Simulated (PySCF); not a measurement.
# SrZn: bond curves at several levels of theory, part 2 of 2

PySCF 2.14.0; Sr def2-SVP with ECP28, Zn def2-SVP; scalar-relativistic core potentials.

## (8) LDA

Output of the SCF at 3.876 Å:

```text
[... 13 set-up lines left out, the same as in an earlier log ...]
max_memory 909 MB (current use 427 MB)
[... 3 set-up lines left out, the same as in an earlier log ...]
XC functionals = LDA,VWN
    P. A. M. Dirac.,  Math. Proc. Cambridge Philos. Soc. 26, 376 (1930)
    F. Bloch.,  Z. Phys. 57, 545 (1929)
    S. H. Vosko, L. Wilk, and M. Nusair.,  Can. J. Phys. 58, 1200 (1980)
[... 2 set-up lines left out, the same as in an earlier log ...]
init E= -1806.80857478012
cycle= 1 E= -1806.80840094212  delta_E= 0.000174  |g|= 0.106  |ddm|= 0.253
cycle= 2 E= -1806.80443298672  delta_E= 0.00397  |g|= 0.166  |ddm|= 0.184
cycle= 3 E= -1806.81108169795  delta_E= -0.00665  |g|= 0.00317  |ddm|= 0.104
cycle= 4 E= -1806.81109030913  delta_E= -8.61e-06  |g|= 0.00169  |ddm|= 0.0267
cycle= 5 E= -1806.81109514516  delta_E= -4.84e-06  |g|= 0.000227  |ddm|= 0.00778
cycle= 6 E= -1806.81109521533  delta_E= -7.02e-08  |g|= 0.000113  |ddm|= 0.00146
cycle= 7 E= -1806.81109522453  delta_E= -9.2e-09  |g|= 2.1e-05  |ddm|= 0.000235
cycle= 8 E= -1806.81109522482  delta_E= -2.89e-10  |g|= 1.04e-06  |ddm|= 5.36e-05
Extra cycle  E= -1806.81109522482  delta_E=    0  |g|= 1.71e-06  |ddm|= 4.42e-06
converged SCF energy = -1806.81109522482  <S^2> = -1.0658141e-14  2S+1 = 1
```

Re = 3.509 Å, ωe = 73.3 cm⁻¹, ωexe = 0.688 cm⁻¹, αe = 0.000348 cm⁻¹, Be = 0.03698 cm⁻¹, De = 0.269 eV, μ = 0.14 D.

## (9) BP86

Log of the SCF at 3.876 Å:

```text
[... 17 set-up lines left out, the same as in an earlier log ...]
XC functionals = B88,P86
    A. D. Becke.,  Phys. Rev. A 38, 3098 (1988)
    J. P. Perdew.,  Phys. Rev. B 33, 8822 (1986)
[... 2 set-up lines left out, the same as in an earlier log ...]
init E= -1810.10702209111
cycle= 1 E= -1810.10678583098  delta_E= 0.000236  |g|= 0.0781  |ddm|= 0.198
cycle= 2 E= -1810.10460838826  delta_E= 0.00218  |g|= 0.123  |ddm|= 0.105
cycle= 3 E= -1810.10819368731  delta_E= -0.00359  |g|= 0.00225  |ddm|= 0.0671
cycle= 4 E= -1810.10820149853  delta_E= -7.81e-06  |g|= 0.000787  |ddm|= 0.0143
cycle= 5 E= -1810.10820205377  delta_E= -5.55e-07  |g|= 0.000138  |ddm|= 0.00212
cycle= 6 E= -1810.1082020621  delta_E= -8.33e-09  |g|= 5.7e-05  |ddm|= 0.000456
cycle= 7 E= -1810.10820206526  delta_E= -3.15e-09  |g|= 8.91e-06  |ddm|= 0.000209
cycle= 8 E= -1810.10820206533  delta_E= -7e-11  |g|= 5e-07  |ddm|= 3.47e-05
Extra cycle  E= -1810.10820206532  delta_E= 1.14e-12  |g|= 7.57e-07  |ddm|= 4.97e-06
converged SCF energy = -1810.10820206532  <S^2> = -1.4210855e-14  2S+1 = 1
```

Re = 3.698 Å, ωe = 56.2 cm⁻¹, ωexe = 0.846 cm⁻¹, αe = 0.000454 cm⁻¹, Be = 0.03331 cm⁻¹, De = 0.120 eV, μ = 0.24 D.

## (10) BHandHLYP (global hybrid GGA)

Output of the SCF at 3.876 Å:

```text
[... 17 set-up lines left out, the same as in an earlier log ...]
XC functionals = BHANDHLYP
    A. D. Becke.,  J. Chem. Phys. 98, 1372 (1993)
    Defined through Gaussian implementation.
[... 2 set-up lines left out, the same as in an earlier log ...]
init E= -1809.72352751405
cycle= 1 E= -1809.72381876889  delta_E= -0.000291  |g|= 0.0343  |ddm|= 0.0703
cycle= 2 E= -1809.72377472781  delta_E= 4.4e-05  |g|= 0.0376  |ddm|= 0.0415
cycle= 3 E= -1809.72410332342  delta_E= -0.000329  |g|= 0.000543  |ddm|= 0.0192
cycle= 4 E= -1809.72410379749  delta_E= -4.74e-07  |g|= 0.000265  |ddm|= 0.00274
cycle= 5 E= -1809.72410389288  delta_E= -9.54e-08  |g|= 2.51e-05  |ddm|= 0.00119
cycle= 6 E= -1809.72410389628  delta_E= -3.4e-09  |g|= 7.64e-06  |ddm|= 0.000267
cycle= 7 E= -1809.72410389659  delta_E= -3.12e-10  |g|= 2.56e-06  |ddm|= 7.08e-05
Extra cycle  E= -1809.72410389661  delta_E= -2.36e-11  |g|= 9.59e-07  |ddm|= 1.86e-05
converged SCF energy = -1809.72410389661  <S^2> = -1.7763568e-14  2S+1 = 1
```

No constants are quoted: fits of two degrees disagree.

## (11) CAM-B3LYP

Log of the SCF at 3.876 Å:

```text
[... 17 set-up lines left out, the same as in an earlier log ...]
XC functionals = CAMB3LYP
    T. Yanai, D. P. Tew, and N. C. Handy.,  Chem. Phys. Lett. 393, 51 (2004)
[... 2 set-up lines left out, the same as in an earlier log ...]
init E= -1809.88829856632
cycle= 1 E= -1809.8887243362  delta_E= -0.000426  |g|= 0.024  |ddm|= 0.088
cycle= 2 E= -1809.88870457901  delta_E= 1.98e-05  |g|= 0.0291  |ddm|= 0.0488
cycle= 3 E= -1809.88890267019  delta_E= -0.000198  |g|= 0.000759  |ddm|= 0.0145
cycle= 4 E= -1809.88890531779  delta_E= -2.65e-06  |g|= 0.000284  |ddm|= 0.00968
cycle= 5 E= -1809.88890541848  delta_E= -1.01e-07  |g|= 4.89e-05  |ddm|= 0.00143
cycle= 6 E= -1809.88890543077  delta_E= -1.23e-08  |g|= 2.05e-05  |ddm|= 0.000356
cycle= 7 E= -1809.888905434  delta_E= -3.23e-09  |g|= 5.46e-06  |ddm|= 0.00025
cycle= 8 E= -1809.88890543414  delta_E= -1.39e-10  |g|= 1.84e-06  |ddm|= 4.87e-05
Extra cycle  E= -1809.88890543414  delta_E= -2.27e-12  |g|= 6.27e-07  |ddm|= 7.02e-06
converged SCF energy = -1809.88890543414  <S^2> = -2.1316282e-14  2S+1 = 1
```

Re = 4.393 Å, ωe = 16.9 cm⁻¹, Be = 0.02360 cm⁻¹, De = 0.018 eV, μ = 0.20 D. 7.4 s of CPU time for 12 points, integrals apart.

## (12) RHF (mean field)

Log of the SCF at 3.876 Å:

```text
******** <class 'pyscf.scf.hf_symm.SymAdaptedRHF'> ********
method = SymAdaptedRHF
[... 11 set-up lines left out, the same as in an earlier log ...]
max_memory 909 MB (current use 436 MB)
Overwritten attributes  get_j get_occ get_hcore get_k get_jk  of <class 'pyscf.scf.hf_symm.SymAdaptedRHF'>
<class 'pyscf.scf.hf_symm.SymAdaptedRHF'> does not have attributes  refdm
[... 1 set-up line left out, the same as in an earlier log ...]
init E= -1807.88779896067
cycle= 1 E= -1807.89356289485  delta_E= -0.00576  |g|= 0.0991  |ddm|= 0.546
cycle= 2 E= -1807.89442349552  delta_E= -0.000861  |g|= 0.075  |ddm|= 0.201
cycle= 3 E= -1807.8950832095  delta_E= -0.00066  |g|= 0.00298  |ddm|= 0.0372
cycle= 4 E= -1807.89509571627  delta_E= -1.25e-05  |g|= 0.000526  |ddm|= 0.0366
cycle= 5 E= -1807.89509614671  delta_E= -4.3e-07  |g|= 0.000252  |ddm|= 0.00426
cycle= 6 E= -1807.89509628844  delta_E= -1.42e-07  |g|= 7.76e-05  |ddm|= 0.00268
cycle= 7 E= -1807.89509630902  delta_E= -2.06e-08  |g|= 2.21e-05  |ddm|= 0.000926
cycle= 8 E= -1807.89509631053  delta_E= -1.51e-09  |g|= 6.02e-06  |ddm|= 0.000248
cycle= 9 E= -1807.89509631059  delta_E= -6.23e-11  |g|= 1.42e-06  |ddm|= 6.71e-05
Extra cycle  E= -1807.89509631059  delta_E= -2.27e-12  |g|= 7.13e-07  |ddm|= 6.5e-06
converged SCF energy = -1807.89509631059
```

No constants are quoted: no minimum is bracketed among the points kept.

## (13) Adding correlation

Reference: RHF; core orbitals frozen: 5; virtual orbitals above 20 hartree dropped in coupled cluster: 1. MP2 keeps all virtuals, so it differs from the MP2 energy in the coupled-cluster log.

The coupled-cluster run at the reference distance, 3.876 Å, printed:

```text
******** <class 'pyscf.cc.ccsd.CCSD'> ********
CC2 = 0
CCSD nocc = 15, nmo = 48
frozen orbitals [0, 1, 2, 3, 4, 53]
max_cycle = 80
direct = 0
conv_tol = 1e-07
conv_tol_normt = 1e-05
diis_space = 8
diis_start_cycle = 0
diis_start_energy_diff = 1e+09
max_memory 909 MB (current use 419 MB)
Init t2, MP2 energy = -1808.33118628533  E_corr(MP2) -0.43608997474119
Init E_corr(CCSD) = -0.436089974741708
cycle = 1  E_corr(CCSD) = -0.410412480096928  dE = 0.0256774946  norm(t1,t2) = 0.0779969
cycle = 2  E_corr(CCSD) = -0.427865715896172  dE = -0.0174532358  norm(t1,t2) = 0.0313562
cycle = 3  E_corr(CCSD) = -0.425205881706818  dE = 0.00265983419  norm(t1,t2) = 0.0132992
cycle = 4  E_corr(CCSD) = -0.427517004694849  dE = -0.00231112299  norm(t1,t2) = 0.00619117
cycle = 5  E_corr(CCSD) = -0.427691696375277  dE = -0.00017469168  norm(t1,t2) = 0.00147834
cycle = 6  E_corr(CCSD) = -0.427610462352194  dE = 8.12340231e-05  norm(t1,t2) = 0.00075101
cycle = 7  E_corr(CCSD) = -0.427597885426347  dE = 1.25769258e-05  norm(t1,t2) = 0.000237543
cycle = 8  E_corr(CCSD) = -0.427603080955701  dE = -5.19552935e-06  norm(t1,t2) = 0.000111623
cycle = 9  E_corr(CCSD) = -0.427606264475234  dE = -3.18351953e-06  norm(t1,t2) = 3.28256e-05
cycle = 10  E_corr(CCSD) = -0.427605654162653  dE = 6.10312581e-07  norm(t1,t2) = 1.52153e-05
cycle = 11  E_corr(CCSD) = -0.427605151045186  dE = 5.03117467e-07  norm(t1,t2) = 8.93252e-06
cycle = 12  E_corr(CCSD) = -0.427605779396308  dE = -6.28351122e-07  norm(t1,t2) = 3.58038e-06
cycle = 13  E_corr(CCSD) = -0.427605707109995  dE = 7.22863121e-08  norm(t1,t2) = 1.58857e-06
CCSD converged
E(CCSD) = -1808.322702017701  E_corr = -0.4276057071099954
CCSD(T) correction = -0.0127152741184137
```

Correlation energy (eV) along the bond:

| R (Å) | MP2 | SCS-MP2 | CCSD | CCSD(T) | T1 |
| --- | --- | --- | --- | --- | --- |
| 3.333 | -11.995 | -10.881 | n/a | n/a | n/a |
| 3.488 | -11.949 | -10.840 | -11.702 | -12.057 | 0.011 |
| 3.643 | -11.910 | -10.808 | -11.670 | -12.022 | 0.011 |
| 3.760 | -11.887 | -10.789 | -11.651 | -12.000 | 0.011 |
| 3.876 | -11.867 | -10.772 | -11.636 | -11.982 | 0.011 |
| 3.992 | -11.851 | -10.759 | -11.623 | -11.967 | 0.011 |
| 4.147 | -11.832 | -10.745 | -11.610 | -11.951 | 0.011 |
| 4.341 | -11.814 | -10.731 | -11.597 | -11.935 | 0.011 |
| 4.574 | -11.797 | -10.718 | -11.584 | -11.920 | 0.011 |
| 4.884 | -11.776 | -10.702 | n/a | n/a | n/a |

RHF-MP2: No constants are quoted: fits of two degrees disagree.

RHF-SCS-MP2: No constants are quoted: no minimum is bracketed among the points kept.

RHF-CCSD: No constants are quoted: no minimum is bracketed among the points kept.

RHF-CCSD(T): No constants are quoted: no minimum is bracketed among the points kept.

## (14) All curves

Energy (eV) from each level's lowest point:

| R (Å) | RHF | RHF-MP2 | RHF-SCS-MP2 | RHF-CCSD | RHF-CCSD(T) | LDA | PBE | BP86 | r²SCAN | PBE0 | BHandHLYP | CAM-B3LYP |
| --- | --- | --- | --- | --- | --- | --- | --- | --- | --- | --- | --- | --- |
| 3.333 | 0.372 | 0.155 | 0.193 | n/a | n/a | 0.014 | 0.046 | 0.045 | 0.043 | 0.078 | 0.153 | 0.124 |
| 3.488 | 0.265 | 0.095 | 0.127 | 0.129 | 0.109 | 0.000 | 0.012 | 0.012 | 0.010 | 0.030 | 0.087 | 0.068 |
| 3.643 | 0.191 | 0.058 | 0.085 | 0.086 | 0.070 | 0.005 | 0.000 | 0.000 | 0.000 | 0.007 | 0.048 | 0.035 |
| 3.760 | 0.149 | 0.040 | 0.063 | 0.064 | 0.051 | 0.017 | 0.000 | 0.000 | 0.002 | 0.001 | 0.029 | 0.020 |
| 3.876 | 0.117 | 0.028 | 0.046 | 0.047 | 0.037 | 0.032 | 0.006 | 0.005 | 0.009 | 0.000 | 0.017 | 0.011 |
| 3.992 | 0.091 | 0.019 | 0.034 | 0.034 | 0.026 | 0.049 | 0.014 | 0.012 | 0.018 | 0.003 | 0.009 | 0.005 |
| 4.147 | 0.064 | 0.010 | 0.021 | 0.020 | 0.015 | 0.072 | 0.027 | 0.024 | 0.033 | 0.010 | 0.004 | 0.002 |
| 4.341 | 0.039 | 0.003 | 0.010 | 0.008 | 0.006 | 0.100 | 0.045 | 0.039 | 0.052 | 0.021 | 0.001 | 0.000 |
| 4.574 | 0.018 | 0.000 | 0.003 | 0.000 | 0.000 | 0.131 | 0.065 | 0.057 | 0.072 | 0.036 | 0.000 | 0.000 |
| 4.884 | 0.000 | 0.002 | 0.000 | n/a | n/a | 0.167 | 0.088 | 0.077 | 0.094 | 0.054 | 0.002 | 0.003 |

The whole job (state search and all levels along the bond) took 1.5 min on 1 thread of Intel Xeon 6975P-C (shared host), peak memory 0.72 GiB.

## (15) Results

This closing draws on all 2 parts.

Lowest PBE0 solution found, without spin–orbit coupling: ¹Σ⁺ (singlet), closed shell. The other levels ran on it alone.

| level | Re (Å) | ωe (cm⁻¹) | De (eV) | μ (D) |
| --- | --- | --- | --- | --- |
| LDA | 3.509 | 73.3 | 0.269 | 0.14 |
| PBE | 3.691 | 58.3 | 0.160 | 0.26 |
| BP86 | 3.698 | 56.2 | 0.120 | 0.24 |
| r²SCAN | 3.664 | 61.7 | 0.145 | 0.37 |
| PBE0 | 3.838 | 48.0 | 0.113 | 0.31 |
| CAM-B3LYP | 4.393 | 16.9 | 0.018 | 0.20 |

De is counted to Sr + Zn in their ground configurations. A positive dipole means Sr(−)Zn(+). No constants: RHF (no minimum is bracketed among the points kept); RHF-MP2 (fits of two degrees disagree); RHF-SCS-MP2 (no minimum is bracketed among the points kept); RHF-CCSD (no minimum is bracketed among the points kept); RHF-CCSD(T) (no minimum is bracketed among the points kept); BHandHLYP (fits of two degrees disagree).

Time per point (s) on 1 thread of Intel Xeon 6975P-C, shared host (CPU time, shared integrals of 0.18 s apart; correlated levels include their reference); the times are rough: LDA 0.16, PBE 0.29, BP86 0.2, r²SCAN 0.38, PBE0 0.69, CAM-B3LYP 0.62.

**Reading.** Bond lengths run from 3.509 Å (LDA) to 4.393 Å (CAM-B3LYP). Among the levels with a De in the table, it runs from 0.018 eV (CAM-B3LYP) to 0.269 eV (LDA).

Correlated steps freeze 5 core orbitals. The bond is weak, and basis-set superposition, which was not computed, may be a sizeable part of it. Spin–orbit coupling is left out.
